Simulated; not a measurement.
# SmPb2: a trial structure relaxed

Aim: relax a trial structure of SmPb2 and see where it ends.

Computed with an electronic-structure code (DFT PBE, scalar-relativistic, plane waves, PAW; 4f electrons in the core of a trivalent norm-conserving potential, unless a step's input says otherwise).

**1. Starting point**

Symmetry: P4/mmm, No. 123, tetragonal system. The conventional cell has a = 5.164 Å, b = 5.164 Å, c = 3.439 Å, α = 90.00°, β = 90.00°, γ = 90.00°. Sm (site symmetry 4/mmm) has 4 Pb at 2.58 Å in its first shell of neighbours. Around Pb (site symmetry mmm) lie 2 Sm at 2.58 Å.

Coordinates:

```
Sm Pb
1.0
     5.16444    0.00000    0.00000
     0.00000    5.16444    0.00000
     0.00000    0.00000    3.43906
Sm Pb
1 2
Direct
  0.00000 0.00000 0.00000
  0.50000 0.00000 0.00000
  0.00000 0.50000 0.00000
```

The cell is invented: random cell by space group and Wyckoff sites (P4/mmm, No. 123). The dimensions are guesses.

**2. A first look at the guess**

The input, input.yaml:

```yaml
crystal:
  lattice:
    - [5.16443646, 0.0, 0.0]
    - [0.0, 5.16443646, 0.0]
    - [0.0, 0.0, 3.43905639]
  atoms:
    - { symbol: Sm, position: [0.0, 0.0, 0.0] }
    - { symbol: Pb, position: [0.5, 0.0, 0.0] }
    - { symbol: Pb, position: [0.0, 0.5, 0.0] }
basis:
  ecutwfc: 690
kpoints:
  mp_grid: { grid: [4, 4, 6] }
hamiltonian:
  xc: pbe
  pseudopotentials:
    kind: paw
    paw: { Sm: "pseudopotentials/pbe/nc/lanthanide_3plus/Sm.nc.paw" }
scf:
  occupations: { method: gaussian, width: 0.1 }
  lower_state_search: "off"
output:
  forces: true
  stress: true
  eigenvalues: true
```

Command:

```console
$ dft run input.yaml --threads 1 --pin off --max-ram 2560MiB --backend cpu --events-out ev --progress --plain --runs-dir out
```

The program printed (excerpt; [...] marks lines left out):

```text
Warning: RAYON_NUM_THREADS=1 ignored (pool sized by the plan → 1); use --threads N
Sm: read from a norm-conserving record beside PAW files; such a site has no one-centre terms, and under a hybrid no exact exchange with its core (scaled_semilocal), whatever hamiltonian.pseudopotentials.frozen_core_exchange says
[...]
Pseudopotentials: kind: paw
Pseudopotential: Sm, nc, valence charge 11, recommended cutoff 680.284656 eV (normal), <dir>
Pseudopotential: Pb, paw, valence charge 14, recommended cutoff 420 eV (normal), Pb.paw
Functional definition: PBE
[...]
Crystal: 3 atoms, lattice volume = 91.724 Å³
Basis set: ecut = 690 eV, 3823 PW (Γ), exchange–correlation on 90×90×60 points (8 copies of the dense FFT grid, shifted against one another)
Bands: 24, of which v1, the nominal top of the filled ones, is band 20 counted from 1 (19 counted from 0)
Symmetry: 16 space group operations
Space group: P4/mmm (ITA 123), of the structure as read, at distance tolerance 4.5e-5 Å
k-points: 24 of 96
[...]
SCF iter   1: F=—  HF=-24903.261353 eV  |F-HF|=—  |Δ(HF+E_count)|=         —  Δρ=7.63e-2  dr2=1.99e1  ethr=3.10e-3  ⟨swp⟩=6.8  Hψ=3026  notcnv=0
[...]
SCF iter  10: F=-24898.206075 eV  HF=-24898.206075 eV  |F-HF|=1.19e-8  |Δ(HF+E_count)|=   2.20e-7  Δρ=4.91e-6  dr2=2.01e-8  ethr=2.56e-10  ⟨swp⟩=7.2  Hψ=3803  notcnv=0
[...]
SCF converged after 10 iterations
Free energy (F): -24898.206075 eV
[...]
E sigma→0 (E₀):  -24898.199426 eV
Entropy (-TS):   -0.013298 eV (-4.433 meV/atom)
Fermi energy:    10.657662 eV
[...]
--- Forces (eV/Å), atoms counted from 1 ---
  atom   1  Sm    -0.00000000     0.00000000     0.00000000
  atom   2  Pb    -0.00000000    -0.00000000     0.00000000
  atom   3  Pb     0.00000000     0.00000000     0.00000000
[...]
--- Stress (GPa, compression-positive) ---
       41.200534       0.000000       0.000000
        0.000000      41.200534       0.000000
        0.000000       0.000000      -1.410479
  P = ⅓ Tr σ = 26.9969 GPa (269.969 kbar)
--- Band table (eV; the first three rows and the last of 24) ---
  k-point 0: bands = ["-29.9772", "-10.0518", "-10.0518", "-9.0103", "-6.9769", "-6.8398", "-6.7441", "-6.5289", "-6.5289", "-6.4235", "-6.3821", "-6.3465", "-6.2101", "-6.2101", "0.2568", "1.8220", "9.6938", "9.6938", "10.1110", "12.0271", "14.0680", "14.0680", "14.6360", "14.6360"]
[...]
```

Wall time 9.5 s (1 thread of Arm Neoverse V1, shared host); peak memory 0.38 GiB.

From the probe: pressure 27.0 GPa, largest force 0.00 eV/Å, gap on this mesh none (metal). A cheap, loose relaxation comes first.

**3. Rough relaxation on the coarse mesh**

Changes to input.yaml since step 2:

```diff
@@ -25 +25,6 @@
   eigenvalues: true
+relax:
+  adjacent_minimum: "off"
+  f_tol: 0.04
+  max_steps: 70
+  cell: { stress_tol: 0.4 }
```

Command:

```console
$ dft run input.yaml --threads 1 --pin off --max-ram 2560MiB --backend cpu --events-out ev --progress --plain --runs-dir out
```

The program printed:

```text
Warning: RAYON_NUM_THREADS=1 ignored (pool sized by the plan → 1); use --threads N
Sm: read from a norm-conserving record beside PAW files; such a site has no one-centre terms, and under a hybrid no exact exchange with its core (scaled_semilocal), whatever hamiltonian.pseudopotentials.frozen_core_exchange says
Engine: dft, aarch64-unknown-linux-gnu
Pseudopotentials: kind: paw
Pseudopotential: Sm, nc, valence charge 11, recommended cutoff 680.284656 eV (normal), <dir>
Pseudopotential: Pb, paw, valence charge 14, recommended cutoff 420 eV (normal), Pb.paw
Functional definition: PBE
  parameter kappa = 0.804
  parameter beta = 0.06672455060314922
  exchange = pbe_x(kappa = kappa, mu = beta*pi^2/3)
  correlation = pbe_c(beta = beta)
Crystal: 3 atoms, lattice volume = 91.724 Å³
Basis set: ecut = 690 eV, 3823 PW (Γ), exchange–correlation on 90×90×60 points (8 copies of the dense FFT grid, shifted against one another)
Bands: 24, of which v1, the nominal top of the filled ones, is band 20 counted from 1 (19 counted from 0)
Symmetry: 16 space group operations
Space group: P4/mmm (ITA 123), of the structure as read, at distance tolerance 4.5e-5 Å
k-points: 24 of 96
Non-local potential: Sm, projectors of the file, l = 0: 2, l = 1: 2, l = 2: 2, l = 3: 1
Non-local potential: Pb, projectors of the file, l = 0: 2, l = 1: 2, l = 2: 2, l = 3: 2
PAW form: soft (Blöchl's): semilocal exchange-correlation on the pseudo side does not see the compensation charge
PAW one-centre angular grid: Pb, 590 points (default); XC on 64 Gauss nodes
Initial density: superposition of atomic densities (chi_scale 0.1, normalization cell, long waves kept (reshape's long-wave potential 0.00 eV rms))
Initial wavefunctions: pseudopotential atomic-orbital guess
Functional: x = pbe(κ = 0.804, μ = 0.2195149727645171), c = pbe(β = 0.06672455060314922)
SCF iter   1: F=—  HF=-24903.261353 eV  |F-HF|=—  |Δ(HF+E_count)|=         —  Δρ=7.63e-2  dr2=1.99e1  ethr=3.10e-3  ⟨swp⟩=6.8  Hψ=3026  notcnv=0
preconditioner: auto → Resta (q_TF=auto, 2.366 Å⁻¹)  ε∞=3.5  [insulator: Δε(μ)=0.150 eV  Ē_g=14.816 eV  σ=0.100 eV  W_gap=0.53  n_scr=18 (ndim 8)  ℏωp=23.6 eV  f_vac=0.008  D(μ)=1.36/eV (n_scr^D=4)  ε∞_Penn≈3.5]
SCF iter   2: F=—  HF=-24898.289473 eV  |F-HF|=—  |Δ(HF+E_count)|=    4.97e0  Δρ=1.58e-2  dr2=4.56e-1  ethr=3.10e-3  ⟨swp⟩=4.5  Hψ=1806  notcnv=0  defer=7
preconditioner: auto → Kerker (q_TF=auto, 2.366 Å⁻¹)  [metal: Δε(μ)=0.018 eV  Ē_g=15.723 eV  σ=0.100 eV  W_gap=0.10  n_scr=18 (ndim 8)  ℏωp=23.6 eV  f_vac=0.010 (ignored in choosing the arm: the first look at the density read no void)  D(μ)=3.92/eV (n_scr^D=38)]
SCF iter   3: F=—  HF=-24898.208475 eV  |F-HF|=—  |Δ(HF+E_count)|=   8.10e-2  Δρ=8.19e-3  dr2=7.14e-2  ethr=1.17e-3  ⟨swp⟩=3.2  Hψ=1224  notcnv=0  defer=5
SCF iter   4: F=—  HF=-24898.205946 eV  |F-HF|=—  |Δ(HF+E_count)|=   2.53e-3  Δρ=2.43e-3  dr2=1.48e-2  ethr=1.83e-4  ⟨swp⟩=2.2  Hψ=1116  notcnv=0  defer=5
SCF iter   5: F=—  HF=-24898.204899 eV  |F-HF|=—  |Δ(HF+E_count)|=   1.05e-3  Δρ=1.22e-3  dr2=4.12e-3  ethr=3.80e-5  ⟨swp⟩=2.0  Hψ=809  notcnv=0  defer=5
SCF iter   6: F=—  HF=-24898.205841 eV  |F-HF|=—  |Δ(HF+E_count)|=   9.42e-4  Δρ=5.83e-4  dr2=4.52e-4  ethr=1.06e-5  ⟨swp⟩=2.2  Hψ=910  notcnv=0  defer=5
SCF iter   7: F=—  HF=-24898.206034 eV  |F-HF|=—  |Δ(HF+E_count)|=   1.93e-4  Δρ=1.35e-4  dr2=2.99e-5  ethr=1.16e-6  ⟨swp⟩=2.1  Hψ=1018  notcnv=0  defer=5
SCF iter   8: F=—  HF=-24898.206074 eV  |F-HF|=—  |Δ(HF+E_count)|=   3.99e-5  Δρ=5.43e-5  dr2=2.69e-6  ethr=7.68e-8  ⟨swp⟩=2.5  Hψ=1056  notcnv=0  defer=5
SCF iter   9: F=—  HF=-24898.206076 eV  |F-HF|=—  |Δ(HF+E_count)|=   1.90e-6  Δρ=2.67e-5  dr2=1.13e-6  ethr=6.89e-9  ⟨swp⟩=2.9  Hψ=1206  notcnv=0  defer=5
SCF iter  10: F=-24898.206075 eV  HF=-24898.206075 eV  |F-HF|=1.19e-8  |Δ(HF+E_count)|=   2.20e-7  Δρ=4.91e-6  dr2=2.01e-8  ethr=2.56e-10  ⟨swp⟩=7.2  Hψ=3803  notcnv=0
SCF 1 converged in 10 iterations: F = -24898.206075 eV  dr2 = 2.01e-8
relax step   1: F+E_penalty+E_count = -24898.20607534 eV  Δ(F+E_penalty+E_count) = +0.000e0 eV  max|allowed force component| = 7.468e-29 eV/Å  Δτ_max = 0.0000 Å  P = +26.997 GPa  Ω = 91.724 Å³  (10 SCF iters, dr2 threshold 1.00e-7 eV, accepted)
Crystal: 3 atoms, lattice volume = 100.696 Å³
Basis set: ecut = 690 eV, 4115 PW (Γ), exchange–correlation on 90×90×60 points (8 copies of the dense FFT grid, shifted against one another)
Initial density: handed on by an earlier stage of this run
Initial wavefunctions: those handed on with the density
iter 1 solved again at ethr=8.47e-4 eV; its pass at ethr=3.10e-3 eV (dr2=3.31e-1 eV) is discarded
SCF iter   1: F=—  HF=-24900.117880 eV  |F-HF|=—  |Δ(HF+E_count)|=         —  Δρ=9.00e-3  dr2=3.31e-1  ethr=8.47e-4  ⟨swp⟩=1.6  Hψ=4281  notcnv=0
preconditioner: auto → LDOS  [metal: Δε(μ)=0.080 eV  Ē_g=15.729 eV  σ=0.100 eV  W_gap=0.42  n_scr=22 (ndim 8)  ℏωp=22.5 eV  f_vac=0.069  D(μ)=2.75/eV (n_scr^D=18)  β→1.0]
SCF iter   2: F=—  HF=-24900.049631 eV  |F-HF|=—  |Δ(HF+E_count)|=   6.82e-2  Δρ=6.26e-3  dr2=8.49e-2  ethr=8.47e-4  ⟨swp⟩=3.4  Hψ=1200  notcnv=0
SCF iter   3: F=—  HF=-24900.040405 eV  |F-HF|=—  |Δ(HF+E_count)|=   9.23e-3  Δρ=2.39e-3  dr2=1.09e-2  ethr=2.18e-4  ⟨swp⟩=2.9  Hψ=1432  notcnv=0  defer=4
SCF iter   4: F=—  HF=-24900.038626 eV  |F-HF|=—  |Δ(HF+E_count)|=   1.78e-3  Δρ=1.03e-3  dr2=1.44e-3  ethr=2.80e-5  ⟨swp⟩=2.7  Hψ=1002  notcnv=0  defer=4
SCF iter   5: F=—  HF=-24900.038530 eV  |F-HF|=—  |Δ(HF+E_count)|=   9.65e-5  Δρ=3.24e-4  dr2=9.39e-5  ethr=3.70e-6  ⟨swp⟩=2.2  Hψ=1000  notcnv=0  defer=4
SCF iter   6: F=—  HF=-24900.038542 eV  |F-HF|=—  |Δ(HF+E_count)|=   1.20e-5  Δρ=7.71e-5  dr2=7.55e-6  ethr=2.41e-7  ⟨swp⟩=2.3  Hψ=1066  notcnv=0  defer=4
SCF iter   7: F=-24900.038542 eV  HF=-24900.038542 eV  |F-HF|=6.45e-8  |Δ(HF+E_count)|=   6.15e-7  Δρ=1.37e-5  dr2=2.28e-7  ethr=7.69e-10  ⟨swp⟩=8.0  Hψ=3997  notcnv=0
SCF 2 converged in 7 iterations: F = -24900.038542 eV  dr2 = 2.28e-7
relax step   2: F+E_penalty+E_count = -24900.03854234 eV  Δ(F+E_penalty+E_count) = -1.832e0 eV  max|allowed force component| = 1.683e-29 eV/Å  Δτ_max = 0.0000 Å  P = +15.860 GPa  Ω = 100.696 Å³  energy of the carried Pulay correction = -1.031e-4 eV  (7 SCF iters, dr2 threshold 3.00e-7 eV, accepted)
Crystal: 3 atoms, lattice volume = 109.425 Å³
Basis set: ecut = 690 eV, 4471 PW (Γ), exchange–correlation on 90×90×60 points (8 copies of the dense FFT grid, shifted against one another)
iter 1 solved again at ethr=6.55e-4 eV; its pass at ethr=3.10e-3 eV (dr2=2.55e-1 eV) is discarded
SCF iter   1: F=—  HF=-24901.189754 eV  |F-HF|=—  |Δ(HF+E_count)|=         —  Δρ=7.35e-3  dr2=2.57e-1  ethr=6.55e-4  ⟨swp⟩=2.0  Hψ=4149  notcnv=0
preconditioner: auto → LDOS  [metal: Δε(μ)=0.069 eV  Ē_g=15.523 eV  σ=0.100 eV  W_gap=0.35  n_scr=22 (ndim 8)  ℏωp=21.6 eV  f_vac=0.081  D(μ)=2.45/eV (n_scr^D=10)  β→1.0]
SCF iter   2: F=—  HF=-24901.138692 eV  |F-HF|=—  |Δ(HF+E_count)|=   5.11e-2  Δρ=4.67e-3  dr2=5.86e-2  ethr=6.55e-4  ⟨swp⟩=3.6  Hψ=1120  notcnv=0  defer=1
SCF iter   3: F=—  HF=-24901.132041 eV  |F-HF|=—  |Δ(HF+E_count)|=   6.65e-3  Δρ=1.56e-3  dr2=5.86e-3  ethr=1.50e-4  ⟨swp⟩=2.6  Hψ=1150  notcnv=0  defer=1
SCF iter   4: F=—  HF=-24901.131154 eV  |F-HF|=—  |Δ(HF+E_count)|=   8.88e-4  Δρ=6.32e-4  dr2=4.95e-4  ethr=1.50e-5  ⟨swp⟩=2.6  Hψ=1040  notcnv=0  defer=1
SCF iter   5: F=—  HF=-24901.131172 eV  |F-HF|=—  |Δ(HF+E_count)|=   1.86e-5  Δρ=2.09e-4  dr2=4.40e-5  ethr=1.27e-6  ⟨swp⟩=2.8  Hψ=1097  notcnv=0  defer=1
SCF iter   6: F=—  HF=-24901.131178 eV  |F-HF|=—  |Δ(HF+E_count)|=   5.46e-6  Δρ=6.10e-5  dr2=4.97e-6  ethr=1.13e-7  ⟨swp⟩=2.6  Hψ=1051  notcnv=0  defer=1
SCF iter   7: F=-24901.131178 eV  HF=-24901.131178 eV  |F-HF|=1.65e-7  |Δ(HF+E_count)|=   4.46e-7  Δρ=1.15e-5  dr2=2.64e-7  ethr=7.69e-10  ⟨swp⟩=6.7  Hψ=3615  notcnv=0
SCF 3 converged in 7 iterations: F = -24901.131178 eV  dr2 = 2.64e-7
relax step   3: F+E_penalty+E_count = -24901.13117802 eV  Δ(F+E_penalty+E_count) = -1.093e0 eV  max|allowed force component| = 4.260e-29 eV/Å  Δτ_max = 0.0000 Å  P = +8.647 GPa  Ω = 109.425 Å³  energy of the carried Pulay correction = -1.972e-4 eV  (7 SCF iters, dr2 threshold 3.00e-7 eV, accepted)
[... 12 lines left out ...]
relax step   4: F+E_penalty+E_count = -24901.69673677 eV  Δ(F+E_penalty+E_count) = -5.656e-1 eV  max|allowed force component| = 2.033e-28 eV/Å  Δτ_max = 0.0000 Å  P = +3.604 GPa  Ω = 119.294 Å³  energy of the carried Pulay correction = -2.934e-4 eV  (7 SCF iters, dr2 threshold 3.00e-7 eV, accepted)
[... 12 lines left out ...]
relax step   5: F+E_penalty+E_count = -24901.88646301 eV  Δ(F+E_penalty+E_count) = -1.897e-1 eV  max|allowed force component| = 5.443e-29 eV/Å  Δτ_max = 0.0000 Å  P = +0.183 GPa  Ω = 129.416 Å³  energy of the carried Pulay correction = -3.857e-4 eV  (7 SCF iters, dr2 threshold 3.00e-7 eV, accepted)
[... 10 lines left out ...]
relax step   6: F+E_penalty+E_count = -24901.92671775 eV  Δ(F+E_penalty+E_count) = -4.025e-2 eV  max|allowed force component| = 4.838e-29 eV/Å  Δτ_max = 0.0000 Å  P = +0.588 GPa  Ω = 129.416 Å³  stress off target by 9.40e-1 GPa  SCF on the basis re-selected at this cell (its energy is not comparable with the rows above)  (5 SCF iters)
[... 12 lines left out ...]
relax step   7: F+E_penalty+E_count = -24901.93530574 eV  Δ(F+E_penalty+E_count) = -8.588e-3 eV  max|allowed force component| = 4.312e-29 eV/Å  Δτ_max = 0.0000 Å  P = +0.074 GPa  Ω = 131.681 Å³  energy of the carried Pulay correction = -1.321e-5 eV  (6 SCF iters, dr2 threshold 3.00e-7 eV, accepted)
iter 1 solved again at ethr=1.43e-7 eV; its pass at ethr=3.10e-3 eV (dr2=5.56e-5 eV) is discarded
SCF iter   1: F=—  HF=-24901.935269 eV  |F-HF|=—  |Δ(HF+E_count)|=         —  Δρ=1.17e-5  dr2=1.02e-7  ethr=1.43e-7  ⟨swp⟩=4.8  Hψ=4991  notcnv=0
preconditioner: auto → LDOS  [metal: Δε(μ)=0.018 eV  Ē_g=13.699 eV  σ=0.100 eV  W_gap=0.10  n_scr=22 (ndim 8)  ℏωp=18.0 eV  f_vac=0.105  D(μ)=4.83/eV (n_scr^D=38)  β→1.0]
SCF iter   2: F=—  HF=-24901.935323 eV  |F-HF|=—  |Δ(HF+E_count)|=   5.36e-5  Δρ=5.02e-6  dr2=3.98e-8  ethr=2.63e-10  ⟨swp⟩=3.2  Hψ=1347  notcnv=0
SCF iter   3: F=—  HF=-24901.935323 eV  |F-HF|=—  |Δ(HF+E_count)|=   6.93e-9  Δρ=2.64e-6  dr2=9.74e-9  ethr=1.02e-10  ⟨swp⟩=2.3  Hψ=964  notcnv=0
SCF iter   4: F=—  HF=-24901.935323 eV  |F-HF|=—  |Δ(HF+E_count)|=   8.60e-8  Δρ=1.68e-6  dr2=4.34e-9  ethr=2.50e-11  ⟨swp⟩=2.3  Hψ=1049  notcnv=0
SCF iter   5: F=-24901.935323 eV  HF=-24901.935323 eV  |F-HF|=6.51e-9  |Δ(HF+E_count)|=   8.29e-8  Δρ=4.10e-7  dr2=1.88e-10  ethr=4.92e-12  ⟨swp⟩=4.4  Hψ=2677  notcnv=0
SCF 8 converged in 5 iterations: F = -24901.935323 eV  dr2 = 1.88e-10
relax step   8: F+E_penalty+E_count = -24901.93532261 eV  Δ(F+E_penalty+E_count) = -1.687e-5 eV  max|allowed force component| = 7.678e-29 eV/Å  Δτ_max = 0.0000 Å  P = +0.075 GPa  Ω = 131.681 Å³  stress off target by 1.85e-1 GPa  SCF on the basis re-selected at this cell (its energy is not comparable with the rows above)  (5 SCF iters)
basis re-selected at this cell: Δ(F+E_penalty+E_count) = -1.687e-5 eV, ΔP = +0.000 GPa vs the last step (what re-selecting the basis moved, of the pressure what is left beyond the Pulay correction that the steps carried, after the strain that the cell walked since its last selection, with what the two solves' SCF thresholds leave and, on support functions, any second-order correction that the steps lacked; it is no measure of the basis error at this ecutwfc). This SCF's stress stands 1.85e-1 GPa from its target on what of the cell is left free (relax.cell.stress_tol is 4.00e-1 GPa) and its largest allowed force component is 7.68e-29 eV/Å (relax.f_tol is 4.00e-2 eV/Å): within both
SCF converged after 5 iterations
Free energy (F): -24901.935323 eV
Harris-Foulkes:  -24901.935323 eV  (|F-HF|=6.51e-9)
Internal energy: -24901.911157 eV  (E = F + TS)
E sigma→0 (E₀):  -24901.923240 eV
Entropy (-TS):   -0.024166 eV (-8.055 meV/atom)
Fermi energy:    6.356346 eV
--- Per-component energies (eV) ---
  E_band       = -330.557285
  E_kinetic    = 837.056790
  E_local      = -3529.130475  (includes V_loc(G=0)·N_el)
  E_nonlocal   = 731.708770
  E_hartree    = 1375.593035
  E_xc         = -710.459076
  E_vxc        = -448.277835  (∫ρ·V_xc dr)
  E_paw        = -20813.173969  (= ΣΔE_a)
  E_vpaw       = -673.100993  (= ΣTr[D̂ρ^β])
  E_aug_tail   = -0.000002  (compensation charges beyond the density's cutoff)
  E_ewald      = -2793.506229
  E_smearing   = -0.024166  (= −TS)
  E_closure    = 0.000000  (closes the sum)
  Σ components = -24901.935323   (vs F -24901.935323, Δ=0.00e0)
--- Forces (eV/Å), atoms counted from 1 ---
  atom   1  Sm     0.00000000     0.00000000     0.00000000
  atom   2  Pb    -0.00000000     0.00000000     0.00000000
  atom   3  Pb     0.00000000     0.00000000     0.00000000
  max |Σ_I F_I| component: 6.00e-29 eV/Å
--- Stress (GPa, compression-positive) ---
        0.185136       0.000000       0.000000
        0.000000       0.185136       0.000000
        0.000000       0.000000      -0.146309
  P = ⅓ Tr σ = 0.0747 GPa (0.747 kbar)
--- Band table (eV; the first three rows and the last of 24) ---
  k-point 0: bands = ["-34.9045", "-14.3420", "-14.3420", "-13.9732", "-10.4530", "-10.4424", "-10.3237", "-10.3220", "-10.2968", "-10.2452", "-10.2257", "-10.2257", "-10.1582", "-10.1582", "-2.8659", "-2.1948", "5.1102", "5.1102", "5.4523", "7.4884", "7.5174", "7.5174", "9.6746", "9.7830"]
  k-point 1: bands = ["-34.8874", "-14.3175", "-14.3175", "-14.1920", "-10.3734", "-10.3611", "-10.3195", "-10.3185", "-10.2930", "-10.2544", "-10.2544", "-10.2424", "-10.1888", "-10.1888", "-2.5427", "-1.8875", "5.3800", "5.3800", "6.2714", "7.7013", "7.7794", "7.7794", "9.3045", "9.4719"]
  k-point 2: bands = ["-34.8530", "-14.6031", "-14.2677", "-14.2677", "-10.3142", "-10.3124", "-10.3112", "-10.3112", "-10.2853", "-10.2494", "-10.2494", "-10.2370", "-10.2116", "-10.1975", "-1.6767", "-1.0612", "5.4717", "6.0242", "6.0242", "6.6886", "7.7233", "7.7233", "8.2195", "8.9454"]
  k-point 23: bands = ["-34.8350", "-14.8009", "-14.2993", "-14.2993", "-10.3443", "-10.3334", "-10.2738", "-10.2711", "-10.2690", "-10.2690", "-10.2392", "-10.2392", "-10.0847", "-10.0847", "-0.3594", "-0.3594", "4.0312", "4.0312", "5.0558", "5.9745", "6.0640", "8.3204", "8.3204", "8.9464"]
--- Relaxed structure (6 steps of the walk, 6 accepted, 2 SCFs on fresh bases) ---
  F+E_penalty+E_count = -24901.93532261 eV   max|allowed force component| = 7.678e-29 eV/Å   (the final SCF, on the basis selected at the relaxed cell)
  cell:  # Å, volume = 131.6813 Å³
    - [6.233179592049868, -3.9698509802463545e-33, 0.0]
    - [-3.9698509802463545e-33, 6.233179592049868, 0.0]
    - [0.0, 0.0, 3.3892602469635444]
  atoms:
    - { symbol: Sm, position: [2.909618565098279e-35, -1.5511845412178598e-36, 0.0] }
    - { symbol: Pb, position: [0.5, 3.106921348147307e-36, 0.0] }
    - { symbol: Pb, position: [-2.55958726742606e-35, 0.5, 0.0] }
```

Run time: 77 s. Hardware: 1 thread of Arm Neoverse V1, shared host; peak memory 0.47 GiB.

Relaxation path:

| step | energy from step 1 (eV/cell) | largest force component (eV/Å) | pressure (GPa) | volume (Å³) |
| --- | --- | --- | --- | --- |
| 1 | 0.0000 | 0.0000 | 27.00 | 91.72 |
| 2 | -1.8325 | 0.0000 | 15.86 | 100.70 |
| 3 | -2.9251 | 0.0000 | 8.65 | 109.43 |
| 4 | -3.4907 | 0.0000 | 3.60 | 119.29 |
| 5 | -3.6804 | 0.0000 | 0.18 | 129.42 |
| 6 | -3.7206 | 0.0000 | 0.59 | 129.42 |
| 7 | -3.7292 | 0.0000 | 0.07 | 131.68 |
| 8 | -3.7292 | 0.0000 | 0.07 | 131.68 |

Step 1 is the start. Steps 6, 8 each repeat the geometry before them on a plane-wave basis chosen anew, so the energy can jump there without any move.

|  | before | after | change |
| --- | --- | --- | --- |
| a (Å) | 5.164 | 6.233 | +20.7 % |
| b (Å) | 5.164 | 6.233 | +20.7 % |
| c (Å) | 3.439 | 3.389 | -1.4 % |
| volume (Å³/atom) | 30.57 | 43.89 | +43.6 % |
| shortest distance (Å) | 2.582 | 3.117 | +20.7 % |
| space group (0.01 Å) | P4/mmm | P4/mmm | same |

Forces and stress were held to the start's 16 operations: a distortion of lower symmetry was not tested.

(Continued in part 2 of 2.)
